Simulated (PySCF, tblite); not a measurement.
# C6H12GeS: geometry, infrared bands and NMR shifts

Aim: predict the infrared bands and NMR shifts of C6H12GeS (`C=C[C@H]1C[C@@H]([S][GeH3])C1`).

Computed with tblite 0.8.0 and PySCF 2.14.0, with density-fitted response routines of our own, on a single molecule in the gas phase. Atoms count from 0, in the outputs and in this text.

### 1 Starting geometry

20 atoms, charge 0, multiplicity 1; geometry from: force field or distance geometry start.

Bonds of the start (Å): C0–C1 1.33, C1–C2 1.48, C2–C3 1.54, C3–C4 1.53, C4–S5 1.77, S5–Ge6 2.18, C4–C7 1.51, C7–C2 1.52, C0–H8 1.11, C0–H9 1.09, C1–H10 1.10, C2–H11 1.11, C3–H12 1.09, C3–H13 1.11, C4–H14 1.10, Ge6–H15 1.56, Ge6–H16 1.53, Ge6–H17 1.56, C7–H18 1.10, C7–H19 1.09.

### 2 Relaxing the molecule with GFN2-xTB

Job settings and geometry (Å):

```
{"job": {"kind": "relax", "xc": "GFN2-xTB", "basis": "xTB"}, "charge": 0, "multiplicity": 1}
C     -2.092000     1.492300     0.779700
C     -2.309500     0.470500    -0.050500
C     -1.387700    -0.676300    -0.209600
C     -0.432900    -0.539600    -1.414700
C      0.486500    -1.407400    -0.556300
S      2.237000    -1.254200    -0.790300
Ge     3.154400     0.637700    -0.201800
C     -0.118000    -0.680000     0.624600
H     -2.878900     2.270700     0.793600
H     -1.215700     1.575800     1.417800
H     -3.234100     0.469700    -0.642700
H     -1.881900    -1.672900    -0.279900
H     -0.838800    -0.992900    -2.314000
H     -0.095400     0.513800    -1.499400
H      0.155500    -2.456300    -0.595400
H      4.564500     0.717200    -0.856100
H      2.315200     1.821300    -0.700400
H      3.449400     0.734400     1.328600
H     -0.164000    -1.327500     1.513100
H      0.281200     0.314400     0.831100
```

Command:

```console
$ OMP_NUM_THREADS=1 python probes_run.py task.json out
```

The driver reads the jobs from task.json and runs them one after another.

Output:

```text
step      E/eV     max force
  0    -655.33922    2.550
  1    -655.58121    1.372
  2    -655.77600    0.885
  3    -655.85311    1.036
  4    -655.89523    0.556
  5    -655.93169    0.482
  6    -655.96444    0.384
  7    -655.97629    0.271
  8    -655.98948    0.227
  9    -655.99685    0.223
 10    -656.00306    0.191
 11    -656.00846    0.159
 12    -656.01487    0.272
 13    -656.02176    0.299
 14    -656.02797    0.184
 15    -656.03261    0.167
 16    -656.03681    0.167
 17    -656.04163    0.199
 18    -656.04672    0.175
 19    -656.05095    0.149
 20    -656.05410    0.127
 21    -656.05687    0.131
 22    -656.05971    0.137
 23    -656.06219    0.095
 24    -656.06402    0.087
 25    -656.06567    0.103
 26    -656.06789    0.125
 27    -656.07113    0.162
 28    -656.07532    0.155
 29    -656.07990    0.137
 30    -656.08448    0.157
 31    -656.08926    0.171
 32    -656.09469    0.176
 33    -656.10041    0.204
 34    -656.10554    0.156
 35    -656.10984    0.173
 36    -656.11353    0.148
 37    -656.11689    0.139
 38    -656.12004    0.137
 39    -656.12324    0.132
 40    -656.12676    0.154
 41    -656.13044    0.123
 42    -656.13352    0.107
 43    -656.13561    0.094
 44    -656.13726    0.097
 45    -656.13872    0.085
 46    -656.13976    0.092
 47    -656.14074    0.088
 48    -656.14171    0.082
 49    -656.14330    0.110
 50    -656.14484    0.135
 51    -656.14692    0.116
 52    -656.14887    0.105
 53    -656.15105    0.103
 54    -656.15331    0.142
 55    -656.15538    0.125
 56    -656.15695    0.095
 57    -656.15813    0.085
 58    -656.15913    0.089
 59    -656.16009    0.102
 60    -656.16095    0.076
 61    -656.16168    0.069
 62    -656.16230    0.062
 63    -656.16277    0.095
 64    -656.16330    0.083
 65    -656.16400    0.059
 66    -656.16476    0.075
 67    -656.16569    0.082
 68    -656.16664    0.091
 69    -656.16754    0.067
 70    -656.16850    0.069
 71    -656.16956    0.102
 72    -656.17047    0.101
 73    -656.17111    0.053
 74    -656.17153    0.062
 75    -656.17199    0.061
 76    -656.17270    0.084
 77    -656.17377    0.085
 78    -656.17459    0.068
 79    -656.17532    0.077
 80    -656.17607    0.072
 81    -656.17697    0.076
 82    -656.17772    0.077
 83    -656.17837    0.107
 84    -656.17911    0.056
 85    -656.17979    0.054
 86    -656.18031    0.056
 87    -656.18092    0.045
 88    -656.18122    0.034
 89    -656.18140    0.029
 90    -656.18153    0.026
 91    -656.18166    0.021
 92    -656.18179    0.024
 93    -656.18192    0.021
 94    -656.18204    0.017
 95    -656.18213    0.018
 96    -656.18221    0.016
 97    -656.18229    0.022
 98    -656.18237    0.026
 99    -656.18248    0.026
100    -656.18262    0.029
101    -656.18276    0.030
102    -656.18288    0.026
103    -656.18299    0.026
104    -656.18310    0.026
105    -656.18321    0.020
106    -656.18330    0.018
107    -656.18337    0.016
108    -656.18342    0.015
109    -656.18347    0.013
110    -656.18350    0.014
111    -656.18353    0.013
112    -656.18355    0.012
113    -656.18359    0.012
114    -656.18362    0.011
115    -656.18365    0.010
```

Along the way: (not every step is listed)

| step | energy from step 0 (eV) | largest force (eV/Å) |
| --- | --- | --- |
| 0 | 0.0000 | 2.5499 |
| 1 | -0.2420 | 1.3723 |
| 2 | -0.4368 | 0.8852 |
| 3 | -0.5139 | 1.0361 |
| 4 | -0.5560 | 0.5555 |
| 5 | -0.5925 | 0.4818 |
| 6 | -0.6252 | 0.3836 |
| 7 | -0.6371 | 0.2715 |
| 8 | -0.6503 | 0.2274 |
| 18 | -0.7075 | 0.1745 |
| 28 | -0.7361 | 0.1555 |
| 38 | -0.7808 | 0.1366 |
| 48 | -0.8025 | 0.0820 |
| 58 | -0.8199 | 0.0891 |
| 68 | -0.8274 | 0.0906 |
| 78 | -0.8354 | 0.0684 |
| 88 | -0.8420 | 0.0338 |
| 98 | -0.8432 | 0.0264 |
| 108 | -0.8442 | 0.0151 |
| 110 | -0.8443 | 0.0141 |
| 111 | -0.8443 | 0.0128 |
| 112 | -0.8443 | 0.0120 |
| 113 | -0.8444 | 0.0118 |
| 114 | -0.8444 | 0.0112 |
| 115 | -0.8444 | 0.0100 |

Close pairs (by a distance rule), those that changed most:

| bond | before (Å) | after (Å) | change (Å) |
| --- | --- | --- | --- |
| Ge6–H15 | 1.557 | 1.494 | -0.062 |
| Ge6–H17 | 1.562 | 1.507 | -0.055 |
| C4–S5 | 1.773 | 1.827 | +0.054 |
| Ge6–H16 | 1.534 | 1.502 | -0.032 |
| C0–H8 | 1.107 | 1.076 | -0.030 |
| C2–C7 | 1.519 | 1.540 | +0.021 |
| C2–H11 | 1.115 | 1.094 | -0.021 |
| C3–H13 | 1.109 | 1.090 | -0.019 |

The end geometry stands in the next job.

### 3 Vibrational analysis with GFN2-xTB

Job settings and geometry (Å):

```
{"job": {"kind": "ir", "xc": "GFN2-xTB", "basis": "xTB"}, "charge": 0, "multiplicity": 1}
C     -1.605399     1.621887     0.930770
C     -1.724801     0.853760    -0.136199
C     -1.288052    -0.570057    -0.243514
C     -0.421735    -0.904728    -1.477421
C      0.581842    -1.601729    -0.555075
S      2.351419    -1.201585    -0.771138
Ge     2.479618     0.928618    -0.229914
C     -0.154443    -1.064295     0.674496
H     -1.948174     2.642306     0.934844
H     -1.174109     1.264961     1.851021
H     -2.179121     1.244456    -1.038770
H     -2.167572    -1.217855    -0.188355
H     -0.877692    -1.537341    -2.236424
H     -0.012545    -0.016259    -1.958173
H      0.554770    -2.688195    -0.636198
H      3.753977     1.430190    -0.827600
H      1.327309     1.735259    -0.756124
H      2.546079     1.146161     1.259421
H     -0.423500    -1.808497     1.421243
H      0.376984    -0.246376     1.160682
```

Output:

```text
mode    cm-1     km/mol
  1      26.7      0.31
  2      48.5      0.37
  3      82.9      2.38
  4     119.4      1.00
  5     140.7      0.54
  6     235.0      0.29
  7     288.6      1.18
  8     329.4      0.75
  9     341.4      2.17
 10     397.4     23.68
 11     492.6     64.28
 12     495.9      1.89
 13     525.0     50.07
 14     552.1      8.38
 15     641.8      2.44
 16     740.0      4.06
 17     758.7    502.91
 18     829.6    130.53
 19     830.9     20.08
 20     855.9    133.70
 21     881.0      4.00
 22     896.4     12.88
 23     991.3      3.42
 24    1007.6      0.07
 25    1014.7     19.81
 26    1020.3      4.56
 27    1059.4      0.84
 28    1074.8      0.29
 29    1096.8      0.28
 30    1123.1      0.71
 31    1143.5      5.10
 32    1204.3      0.48
 33    1224.1      5.73
 34    1227.7      1.99
 35    1236.1      0.84
 36    1253.1     14.96
 37    1291.2      3.03
 38    1307.2      1.81
 39    1415.0      0.68
 40    1452.0      3.29
 41    1468.5      3.10
 42    1713.3     10.80
 43    1912.5    131.70
 44    1986.5    420.55
 45    2060.0    397.50
 46    2933.9     23.38
 47    2974.6     13.62
 48    2982.6      6.15
 49    2990.2     42.32
 50    3008.0     44.56
 51    3010.2     30.90
 52    3044.1     34.57
 53    3105.9     15.47
 54    3128.5     45.17
```

The strongest bands and the atoms that carry them (share of the mass-weighted mode):

| cm⁻¹ | km/mol | atoms |
| --- | --- | --- |
| 493 | 64.3 | H17 50 %, H16 29 %, H15 13 % |
| 525 | 50.1 | H15 37 %, H16 23 %, S5 14 %, H17 12 % |
| 759 | 502.9 | H16 37 %, H15 35 %, H17 23 % |
| 830 | 130.5 | H16 42 %, H15 32 %, H17 19 % |
| 856 | 133.7 | H17 52 %, H15 26 %, H16 20 % |
| 1912 | 131.7 | H17 63 %, H16 27 % |
| 1986 | 420.6 | H16 61 %, H17 34 % |
| 2060 | 397.5 | H15 86 %, H16 11 % |

### 4 NMR shieldings: PBE0/pcSseg-1

Same as in step 3 but for these lines:

```diff
@@ -1,2 +1,2 @@
-{"job": {"kind": "ir", "xc": "GFN2-xTB", "basis": "xTB"}, "charge": 0, "multiplicity": 1}
+{"job": {"kind": "nmr", "xc": "PBE0", "basis": "pcSseg-1"}, "charge": 0, "multiplicity": 1}
 C     -1.605399     1.621887     0.930770
```

With the program's defaults for keys left out, this is: GIAO PBE0/pcSseg-1 NMR shielding, non-relativistic, gas phase.

Output:

```text
coarse grid: 74480 points
cycle   1  E = -2709.9767830489  dE =  2.926e-01  |g| = 9.168e-01  |ddm| = 4.190e+00
cycle   2  E = -2709.9586889084  dE =  1.809e-02  |g| = 9.299e-01  |ddm| = 1.101e+00
cycle   3  E = -2710.0547655052  dE = -9.608e-02  |g| = 8.543e-02  |ddm| = 6.691e-01
cycle   4  E = -2710.0556694971  dE = -9.040e-04  |g| = 3.346e-02  |ddm| = 1.149e-01
cycle   5  E = -2710.0559693759  dE = -2.999e-04  |g| = 6.017e-03  |ddm| = 4.184e-02
cycle   6  E = -2710.0559768535  dE = -7.478e-06  |g| = 2.121e-03  |ddm| = 6.547e-03
final grid: 156496 points
cycle   7  E = -2710.0560357918  dE =  6.954e-07  |g| = 2.794e-03  |ddm| = 5.217e-03
cycle   8  E = -2710.0560338996  dE =  1.892e-06  |g| = 3.966e-03  |ddm| = 6.443e-03
cycle   9  E = -2710.0560376748  dE = -3.775e-06  |g| = 2.857e-04  |ddm| = 3.846e-03
cycle  10  E = -2710.0560376965  dE = -2.178e-08  |g| = 4.788e-05  |ddm| = 3.258e-04
cycle  11  E = -2710.0560376970  dE = -4.238e-10  |g| = 8.654e-06  |ddm| = 4.747e-05
converged SCF energy = -2710.0560376970

GIAO shielding tensors (ppm)
atom      isotropic    diamagn.    paramagn.     s11        s22        s33       span
  0 C       67.530     254.769    -187.239    -47.150     76.627    173.115    220.265
  1 C       36.534     254.920    -218.386    -83.931     42.745    150.788    234.719
  2 C      154.426     252.095     -97.668    149.136    150.911    163.233     14.097
  3 C      147.348     251.503    -104.155    123.638    142.577    175.830     52.192
  4 C      150.395     253.561    -103.166    125.984    156.715    168.486     42.503
  5 S      599.507    1056.327    -456.820    452.674    470.527    875.320    422.646
  6 Ge    1530.440    2757.427   -1226.987   1414.352   1516.331   1660.636    246.283
  7 C      149.380     249.405    -100.025    128.679    142.670    176.792     48.113
  8 H       26.221      28.690      -2.469     23.074     25.824     29.766      6.693
  9 H       26.553      32.272      -5.719     22.224     26.158     31.278      9.054
 10 H       25.569      30.630      -5.061     22.273     26.056     28.378      6.105
 11 H       28.887      31.490      -2.603     24.488     27.330     34.842     10.354
 12 H       28.985      31.395      -2.410     25.588     26.455     34.913      9.325
 13 H       29.825      31.819      -1.994     26.768     30.190     32.517      5.749
 14 H       28.286      31.696      -3.410     22.788     27.691     34.380     11.592
 15 H       27.649      28.612      -0.963     20.554     21.954     40.437     19.883
 16 H       27.159      30.166      -3.007     20.419     23.566     37.493     17.074
 17 H       27.302      29.471      -2.170     20.678     22.102     39.125     18.447
 18 H       28.907      31.562      -2.655     25.753     26.115     34.854      9.101
 19 H       29.684      33.020      -3.336     25.900     30.849     32.305      6.405
```

Run time: 59 s. Hardware: 1 thread of Arm Neoverse V1, shared host; peak memory 1.1 GiB.

Shifts follow as δ = σ(reference) − σ, with reference shieldings (ppm) from runs at the same level and on the same kind of geometry: 1H TMS 31.72, 13C TMS 186.9, 33S CS2 504, 73Ge GeMe4 1331. The references are single molecules in the gas phase. Atoms listed in one row are averaged.

| atoms | environment | σ (ppm) | δ (ppm) |
| --- | --- | --- | --- |
| C1 | alkene CH | 36.5 | 150.4 |
| C0 | terminal =CH2 carbon | 67.5 | 119.4 |
| C3, C7 | sp3 CH2 in a ring | 148.4 | 38.6 |
| C4 | sp3 CH bonded to S | 150.4 | 36.5 |
| C2 | allylic sp3 CH | 154.4 | 32.5 |
| H10 | hydrogen on an alkene CH | 25.57 | 6.15 |
| H8 | hydrogen on a terminal =CH2 carbon | 26.22 | 5.50 |
| H9 | hydrogen on a terminal =CH2 carbon | 26.55 | 5.16 |
| H15, H16, H17 | hydrogen on a germanium bonded to S | 27.37 | 4.35 |
| H14 | hydrogen on an sp3 CH bonded to S | 28.29 | 3.43 |
| H11 | hydrogen on an allylic sp3 CH | 28.89 | 2.83 |
| H12, H18 | hydrogen on an sp3 CH2 in a ring | 28.95 | 2.77 |
| H13, H19 | hydrogen on an sp3 CH2 in a ring | 29.75 | 1.96 |
| S5 | sulfur bonded to C, Ge | 600 | -96 |
| Ge6 | germanium bonded to S, 3 H | 1530 | -199 |

Charges from the same density, by scheme (e):

| atoms | Mulliken | IAO | Hirshfeld | ESP fit |
| --- | --- | --- | --- | --- |
| C0 | -0.16 | -0.33 | -0.11 | -0.42 |
| C1 | -0.16 | -0.13 | -0.04 | -0.23 |
| C2 | -0.32 | -0.12 | -0.02 | 0.25 |
| C3, C7 | -0.06 | -0.27 | -0.08 | -0.35 |
| C4 | -0.41 | -0.18 | -0.03 | 0.01 |
| S5 | -0.15 | -0.17 | -0.11 | -0.30 |
| Ge6 | 0.11 | 0.41 | 0.28 | 0.23 |

Mayer bond orders: C0–C1 2.00, C1–C2 1.01, C2–C3 0.99, C3–C4 0.96, C4–S5 1.01, S5–Ge6 1.01, C4–C7 0.97, C7–C2 1.01.

Ring of atoms C2, C3, C4, C7: NICS(0) -1.9, NICS(1) -1.1, NICS(1)zz 2.0 ppm (means of both faces).

### 5 Outcome

| quantity | value |
| --- | --- |
| strongest single infrared mode (GFN2-xTB) | 759 cm⁻¹, 503 km/mol |
| zero-point energy (GFN2-xTB) | 97.2 kcal/mol |
| 13C shifts against TMS (PBE0/pcSseg-1, means over atoms taken as alike) | 150.4, 119.4, 38.6, 36.5, 32.5 ppm |
| 1H shifts against TMS (PBE0/pcSseg-1, means over atoms taken as alike) | 6.15, 5.50, 5.16, 4.35, 3.43, 2.83, 2.77, 1.96 ppm |
| 33S shifts against CS2 (PBE0/pcSseg-1) | -96 ppm |
| 73Ge shifts against GeMe4 (PBE0/pcSseg-1) | -199 ppm |

The optimisation took 115 steps and gained 0.844 eV; among the close pairs (by a distance rule), Ge6–H15 changed most, from 1.557 to 1.494 Å. No mode is imaginary among the 54: a minimum at this level. The strongest single mode, at 759 cm⁻¹, moves mainly H16 and H15. Unscaled tight-binding wavenumbers are off by several per cent, some by more. Its intensities can rank the bands wrongly. The most deshielded carbon is C1 (alkene CH), at 150.4 ppm: the olefinic region. H10 (hydrogen on an alkene CH) lies farthest downfield among hydrogen, at 6.15 ppm; a vinylic proton, deshielded by the sp2 carbon and the C=C anisotropy. At PBE0/pcSseg-1: The widest tensor belongs to S5: span 423 ppm, with a paramagnetic part of -457 ppm. Spin-orbit coupling is left out, which matters for shieldings and couplings at and beside the heavy atoms.
